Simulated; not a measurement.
This script for vertical spin-state energies of C₂H₅GeSi, SMILES [SiH2]C#[C][GeH3] with the program's Python interface holds a mistake.

Contents of `c2h5gesi.xyz`:
```text
9

Si    0.15700    2.31720   -1.45940
C     0.12840    0.80670   -0.53170
C     0.11460   -0.21950    0.07950
Ge    0.24530   -1.82960    1.07070
H    -0.79930    2.21740   -2.63570
H    -0.35970    3.46800   -0.60360
H     1.61530   -2.46170    1.00890
H    -0.82040   -2.80900    0.45970
H    -0.19270   -1.53580    2.59450
```

`spin_c2h5gesi.py`:
```python
# -*- coding: utf-8 -*-
'''Vertical spin-state energies of C2H5GeSi.'''

import dft as az

BASIS_SET = 'def2-SVPD'
XC = 'cam_b3lyp'
KMESH = (2, 2, 2)


def main():
    c2h5gesi = az.Crystal.molecule_from_extxyz('c2h5gesi.xyz')

    calc = (
        c2h5gesi.calculation()
        .basis(gaussian=BASIS_SET)
        .functional(XC)
        .kpoints(*KMESH)
    )
    found = {}
    for unpaired in [1, 3]:
        summary = calc.spin('collinear', total=unpaired).run(threads=1, pin='off').report
        s = unpaired / 2
        found[unpaired] = summary['free_energy_ev']
        print(f'2S+1 = {unpaired + 1}: E = {found[unpaired]:.5f} eV, <S^2> = {abs(summary["mean_field"]["state"]["spin_squared"]):.3f} (pure state {s * (s + 1):.2f})')
    lowest = min(found, key=found.get)
    for unpaired, e in found.items():
        print(f'multiplicity {unpaired + 1}: {23.060548 * (e - found[lowest]):.1f} kcal/mol above the lowest')


if __name__ == '__main__':
    main()
```

Running `python spin_c2h5gesi.py` prints:
```text
Traceback (most recent call last):
  File "spin_c2h5gesi.py", line 32, in <module>
    main()
    ~~~~^^
  File "spin_c2h5gesi.py", line 22, in main
    summary = calc.spin('collinear', total=unpaired).run(threads=1, pin='off').report
              ~~~~~~~~~~~~~~~~~~~~~~~~~~~~~~~~~~~~~~~~~~^^^^^^^^^^^^^^^^^^^^^^
  ...
dft.RefusalError: invalid value for `basis.gaussian`: such a run doesn't read kpoints; remove what it names
```
(Library frames cut from the traceback.)

What is wrong, and how is it mended?

The fault: a molecule in a Gaussian basis takes no k-points. Mended:

```diff
--- before
+++ after
@@ -7,3 +7,2 @@
 XC = 'cam_b3lyp'
-KMESH = (2, 2, 2)
 
@@ -17,3 +16,2 @@
         .functional(XC)
-        .kpoints(*KMESH)
     )
```

The mended script runs so:

```console
$ python spin_c2h5gesi.py
2S+1 = 2: E = -66538.91144 eV, <S^2> = 0.757 (pure state 0.75)
2S+1 = 4: E = -66533.84519 eV, <S^2> = 3.762 (pure state 3.75)
multiplicity 2: 0.0 kcal/mol above the lowest
multiplicity 4: 116.8 kcal/mol above the lowest
```

Caveats:
- Total energies depend on the basis set; only differences at equal settings carry meaning.
- The geometry is a force-field or estimated start, not a minimum of this method, and the basis set is short of its limit. All parts are taken at fixed geometry, without zero-point energy.
- Finished in 69 s on 1 thread of Intel(R) Xeon(R) Platinum 8259CL CPU @ 2.50GHz (Skylake/Cascade Lake), with other jobs on the host, peak memory 0.91 GiB.
